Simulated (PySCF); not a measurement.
# C₇H₁₀N+: runs on many settings, part 2 of 2

PySCF 2.14.0. Atoms count from 0. Earlier steps stand in the parts before.

### Step 6. J couplings: revPBE/6-31G-J

What the job is given:

```
{"job": {"kind": "j", "xc": "revPBE", "basis": "6-31G-J", "scf": {"conv": 0.01, "max_cycle": 99}}, "charge": 1, "multiplicity": 1}
C      2.525193    -0.672590    -0.274957
C      1.199092    -0.016658    -0.131270
C      1.070619     1.373878    -0.055089
C     -0.184151     1.938770     0.095311
C     -1.295559     1.120583     0.167870
N     -1.168584    -0.206174     0.094924
C     -2.331256    -1.062103     0.183585
C      0.036873    -0.769299    -0.050222
H      2.441590    -1.637915    -0.766346
H      3.211630    -0.042395    -0.833997
H      2.960604    -0.835768     0.711644
H      1.948230     1.999162    -0.115909
H     -0.307216     3.007995     0.154039
H     -2.289528     1.524940     0.282674
H     -2.319705    -1.612060     1.126256
H     -2.332507    -1.782123    -0.634572
H     -3.244392    -0.473456     0.135736
H      0.070308    -1.848468    -0.101334
```

With the program's defaults for keys left out, this is: revPBE/6-31G-J indirect spin-spin coupling, non-relativistic, gas phase.

Log:

```text
final grid: 143168 points
cycle   1  E = -327.1195378214  dE =  1.286e+00  |g| = 5.004e-01  |ddm| = 4.246e+00
cycle   2  E = -326.8737960549  dE =  2.457e-01  |g| = 1.079e+00  |ddm| = 1.719e+00
cycle   3  E = -327.1722745782  dE = -2.985e-01  |g| = 2.120e-01  |ddm| = 1.284e+00
cycle   4  E = -327.1835716197  dE = -1.130e-02  |g| = 6.831e-02  |ddm| = 2.913e-01
cycle   5  E = -327.1847849260  dE = -1.213e-03  |g| = 2.053e-02  |ddm| = 8.650e-02
converged SCF energy = -327.1847849260

Indirect spin-spin couplings (Hz)
  i      j    bonds     total        FC       PSO       DSO        SD
  0 C    1 C    1     38.412    39.588    -1.413     0.237         -
  0 C    2 C    2      2.936     3.256    -0.311    -0.008         -
  0 C    3 C    3      3.056     3.001     0.126    -0.071         -
  0 C    4 C    4     -0.613    -0.516    -0.030    -0.067         -
  0 C    5 N    3     -1.422    -1.418    -0.014     0.025    -0.015
  0 C    7 C    2      5.970     6.147    -0.183     0.006         -
  0 C    8 H    1    127.421   125.564     1.111     0.747         -
  0 C    9 H    1    129.941   128.126     1.074     0.741         -
  0 C   10 H    1    123.819   121.955     1.119     0.745         -
  0 C   11 H    3      4.284     4.294    -0.042     0.032         -
  0 C   12 H    4      0.237     0.390     0.159    -0.311         -
  0 C   13 H    5      0.357     0.557     0.136    -0.335         -
  0 C   17 H    3      3.533     3.523    -0.052     0.062         -
  1 C    2 C    1     46.171    52.597    -6.707     0.282         -
  1 C    3 C    2     -0.120    -0.376     0.247     0.008         -
  1 C    4 C    3      6.721     6.476     0.230     0.014         -
  1 C    5 N    2      1.163     0.742     0.142    -0.009     0.289
  1 C    6 C    3      2.029     2.041     0.065    -0.076         -
  1 C    7 C    1     55.945    62.518    -6.880     0.308         -
  1 C    8 H    2     -5.228    -4.917    -0.250    -0.061         -
  1 C    9 H    2     -5.020    -4.737    -0.233    -0.050         -
  1 C   10 H    2     -6.494    -6.556     0.074    -0.012         -
  1 C   11 H    2      1.673     2.952    -1.071    -0.208         -
  1 C   12 H    3      7.351     7.738     0.064    -0.452         -
  1 C   13 H    4     -1.076    -0.806     0.148    -0.418         -
  1 C   14 H    4     -1.353    -1.183     0.047    -0.216         -
  1 C   15 H    4     -0.786    -0.633     0.052    -0.206         -
  1 C   16 H    4      1.371     1.616     0.090    -0.335         -
  1 C   17 H    2      2.666     3.909    -1.051    -0.191         -
  2 C    3 C    1     47.583    54.406    -7.068     0.245         -
  2 C    4 C    2     -1.499    -2.009     0.510     0.001         -
  2 C    5 N    3     -4.224    -2.934    -0.294    -0.008    -0.989
  2 C    6 C    4     -0.608    -0.505    -0.025    -0.078         -
  2 C    7 C    2      0.819     0.195     0.609     0.015         -
  2 C    8 H    3      8.595     8.884     0.107    -0.396         -
  2 C    9 H    3      5.929     6.115    -0.303     0.117         -
  2 C   10 H    3      1.900     2.100    -0.079    -0.121         -
  2 C   11 H    1    170.997   170.257    -0.241     0.980         -
  2 C   12 H    2     -0.010     1.403    -1.087    -0.326         -
  2 C   13 H    3      5.857     6.214     0.134    -0.490         -
  2 C   14 H    5      1.096     1.287     0.063    -0.254         -
  2 C   15 H    5      0.662     0.864     0.064    -0.265         -
  2 C   16 H    5     -0.185     0.027     0.070    -0.282         -
  2 C   17 H    3      5.134     5.414     0.204    -0.484         -
  3 C    4 C    1     54.856    61.364    -6.773     0.265         -
  3 C    5 N    2      0.945     0.491     0.156    -0.003     0.302
  3 C    6 C    3      2.293     2.397    -0.016    -0.088         -
  3 C    7 C    3      5.986     5.752     0.224     0.009         -
  3 C    8 H    4      0.728     0.924     0.117    -0.314         -
  3 C    9 H    4     -0.390    -0.283     0.109    -0.216         -
  3 C   10 H    4     -1.746    -1.579     0.071    -0.238         -
  3 C   11 H    2      1.837     3.173    -1.029    -0.307         -
  3 C   12 H    1    174.994   174.009     0.036     0.949         -
  3 C   13 H    2      3.128     4.362    -0.922    -0.312         -
  3 C   14 H    4     -1.103    -0.875     0.073    -0.302         -
  3 C   15 H    4     -0.261    -0.018     0.087    -0.330         -
  3 C   17 H    4     -0.787    -0.520     0.186    -0.453         -
  4 C    5 N    1    -11.776   -15.442     4.312    -0.133    -0.512
  4 C    6 C    2      2.746     3.169    -0.393    -0.030         -
  4 C    7 C    2     -0.773     0.071    -0.818    -0.026         -
  4 C    8 H    5      0.164     0.375     0.052    -0.263         -
  4 C    9 H    5      0.268     0.454     0.065    -0.251         -
  4 C   10 H    5      1.557     1.734     0.055    -0.232         -
  4 C   11 H    3      7.478     7.787     0.163    -0.472         -
  4 C   12 H    2      5.955     7.193    -0.978    -0.259         -
  4 C   13 H    1    186.945   185.774     0.064     1.108         -
  4 C   14 H    3      2.547     2.899    -0.039    -0.312         -
  4 C   15 H    3      4.693     5.099     0.008    -0.414         -
  4 C   16 H    3      5.994     6.169    -0.342     0.168         -
  4 C   17 H    3      5.079     5.741    -0.082    -0.579         -
  5 N    6 C    1     -7.078    -6.446     0.044    -0.113    -0.562
  5 N    7 C    1    -11.044   -14.708     4.254    -0.136    -0.454
  5 N    9 H    4     -0.642    -0.740    -0.024     0.114     0.008
  5 N   10 H    4      0.904     0.824    -0.010     0.085     0.005
  5 N   11 H    4      0.740     0.642    -0.089     0.160     0.026
  5 N   12 H    3     -4.778    -5.013     0.032     0.187     0.016
  5 N   13 H    2     -2.864    -3.621     0.651     0.074     0.032
  5 N   14 H    2      1.337     1.426    -0.088     0.002    -0.004
  5 N   15 H    2      1.014     1.072    -0.054     0.005    -0.010
  5 N   16 H    2      0.467     0.458     0.004     0.012    -0.008
  5 N   17 H    2     -2.901    -3.634     0.642     0.056     0.034
  6 C    7 C    2      2.597     2.951    -0.334    -0.020         -
  6 C   11 H    5      0.458     0.684     0.129    -0.356         -
  6 C   13 H    3      5.052     5.064    -0.070     0.058         -
  6 C   14 H    1    138.266   136.922     0.555     0.789         -
  6 C   15 H    1    138.986   137.628     0.564     0.794         -
  6 C   16 H    1    138.651   137.262     0.591     0.798         -
  6 C   17 H    3      4.960     4.927    -0.081     0.114         -
  7 C    8 H    3      6.892     6.963    -0.254     0.183         -
  7 C    9 H    3     10.111    10.317     0.151    -0.357         -
  7 C   10 H    3      2.337     2.486    -0.043    -0.106         -
  7 C   11 H    3      6.363     6.626     0.205    -0.468         -
  7 C   12 H    4     -1.320    -1.020     0.137    -0.437         -
  7 C   13 H    3      5.154     5.820    -0.087    -0.580         -
  7 C   14 H    3      2.034     2.249    -0.180    -0.035         -
  7 C   15 H    3      3.642     3.820    -0.251     0.073         -
  7 C   16 H    3      8.711     9.182     0.042    -0.514         -
  7 C   17 H    1    182.633   181.418     0.030     1.185         -
  8 H    9 H    2    -15.215   -13.706     1.035    -2.544         -
  8 H   10 H    2    -20.295   -19.048     1.155    -2.402         -
  8 H   11 H    4     -1.248    -0.362     0.622    -1.509         -
  8 H   12 H    5     -0.330     0.452     0.526    -1.308         -
  8 H   13 H    6     -1.057    -0.337     0.462    -1.183         -
  8 H   14 H    6     -0.413    -0.208     0.158    -0.362         -
  8 H   15 H    6     -0.157    -0.151     0.003    -0.008         -
  8 H   16 H    6     -0.496     0.002     0.348    -0.846         -
  8 H   17 H    4      0.261    -0.642    -0.724     1.627         -
  9 H   10 H    2    -21.180   -19.967     1.162    -2.375         -
  9 H   12 H    5     -0.321     0.165     0.342    -0.828         -
  9 H   13 H    6     -1.128    -0.423     0.455    -1.160         -
  9 H   14 H    6     -0.817    -0.294     0.375    -0.898         -
  9 H   15 H    6     -0.609    -0.183     0.295    -0.721         -
  9 H   16 H    6     -0.549     0.022     0.399    -0.969         -
  9 H   17 H    4     -1.386    -0.557     0.582    -1.412         -
 10 H   11 H    4     -1.804    -1.632     0.056    -0.227         -
 10 H   12 H    5     -0.165     0.463     0.399    -1.027         -
 10 H   13 H    6     -2.204    -1.510     0.429    -1.123         -
 10 H   14 H    6     -1.048    -0.830     0.113    -0.331         -
 10 H   15 H    6     -0.952    -0.569     0.279    -0.662         -
 10 H   16 H    6     -0.638    -0.092     0.372    -0.917         -
 10 H   17 H    4     -2.018    -1.825     0.072    -0.265         -
 11 H   12 H    3      8.856     9.254    -0.018    -0.380         -
 11 H   13 H    4     -0.243     0.921     0.658    -1.821         -
 11 H   14 H    6     -1.833    -1.110     0.443    -1.166         -
 11 H   15 H    6     -1.487    -0.754     0.456    -1.189         -
 11 H   16 H    6     -0.808    -0.064     0.466    -1.210         -
 11 H   17 H    4      0.304     1.492     0.723    -1.911         -
 12 H   13 H    3      7.001     7.329    -0.014    -0.313         -
 12 H   14 H    5     -0.290     0.464     0.462    -1.216         -
 12 H   15 H    5     -0.368     0.446     0.505    -1.319         -
 12 H   16 H    5     -0.466     0.022     0.328    -0.816         -
 12 H   17 H    5     -0.513     0.690     0.707    -1.910         -
 13 H   14 H    4     -1.799    -1.212     0.299    -0.887         -
 13 H   15 H    4     -1.592    -0.743     0.483    -1.332         -
 13 H   16 H    4      0.576    -0.646    -0.965     2.187         -
 13 H   17 H    4      0.482     1.854     0.720    -2.092         -
 14 H   15 H    2    -19.710   -18.449     1.092    -2.353         -
 14 H   16 H    2    -17.703   -16.315     0.990    -2.377         -
 14 H   17 H    4     -0.916    -1.177    -0.345     0.606         -
 15 H   16 H    2    -17.022   -15.570     0.944    -2.396         -
 15 H   17 H    4     -0.278    -0.974    -0.657     1.353         -
 16 H   17 H    4     -0.780     0.334     0.648    -1.762         -
```

Wall time 14 s (1 thread of Intel Xeon 6975P-C, shared host); peak memory 0.49 GiB.

It converged, yet the result is unsound: the SCF threshold of 0.01 Eh is far too loose. Its HOMO lies at -11.48 eV, against -12.59 eV in step 2 (PBE0/pcSseg-1), a different level, so the two don't compare directly.

### Step 7. Run by run: NMR shifts

Shifts (ppm) of some atoms, chosen among heavy atoms and hydrogens apart, with basis size and wall time:

```
           run     C2     C7     C4     C3   H11   H17     N5  functions   time
 PBE0/pcSseg-1  156.9  148.8  147.0  137.1  8.87  8.48  225.6        186   20 s
wB97X/pcSseg-1  160.4  151.4  150.0  137.6  8.98  8.57  223.0        186   28 s
   HF/pcSseg-0  176.4  168.7  168.0  144.1  9.52  9.12  212.9         92  2.6 s
```

### Step 8. Outcome

The summary covers parts 1 to 2.

| quantity | value |
| --- | --- |
| 13C shifts against TMS (PBE0/pcSseg-1) | 156.9, 153.3, 148.8, 147.0, 137.1, 47.7, 21.5 ppm |
| 1H shifts against TMS (PBE0/pcSseg-1, means over atoms taken as alike) | 8.87, 8.48, 8.41, 8.38, 4.55, 3.04 ppm |
| 15N shifts against NH3 (PBE0/pcSseg-1) | 225.6 ppm |
| lowest singlet (PBE0/def2-SVPD) | 5.23 eV (237 nm), f = 0.078 |
| brightest single state of those computed | state 4, 6.92 eV, f = 0.641 |
| lowest triplet | 3.83 eV |
| range of the shift of C4 | 147.0 to 168.0 ppm |
| property runs in this session | 5, of which 0 failed and 1 gave unsound results |

Single values in the summary come from the first run of each kind that ended normally (PBE0/pcSseg-1; PBE0/def2-SVPD), which need not be the best level. At PBE0/pcSseg-1: The largest span, 336 ppm, is at N5, where the paramagnetic term is -293 ppm. NICS(1)zz of -26 ppm above the planar ring from C1 marks a diatropic (aromatic) ring current. The lowest singlet, at 5.23 eV, is HOMO→LUMO 0.87, HOMO−1→LUMO+1 0.11 and is bright; of the 6 states computed, the strongest absorption comes from state 4 at 6.92 eV (the last state computed is bright too, and its partners may lie past the list). The lowest triplet lies 1.40 eV below the lowest singlet (triplets in Tamm-Dancoff, singlets in full TDDFT). Across the 3 runs the shift of C4 moves most, between 147.0 (PBE0/pcSseg-1) and 168.0 ppm (HF/pcSseg-0). Most of that comes from the computed reference, not from the atom's own shielding.
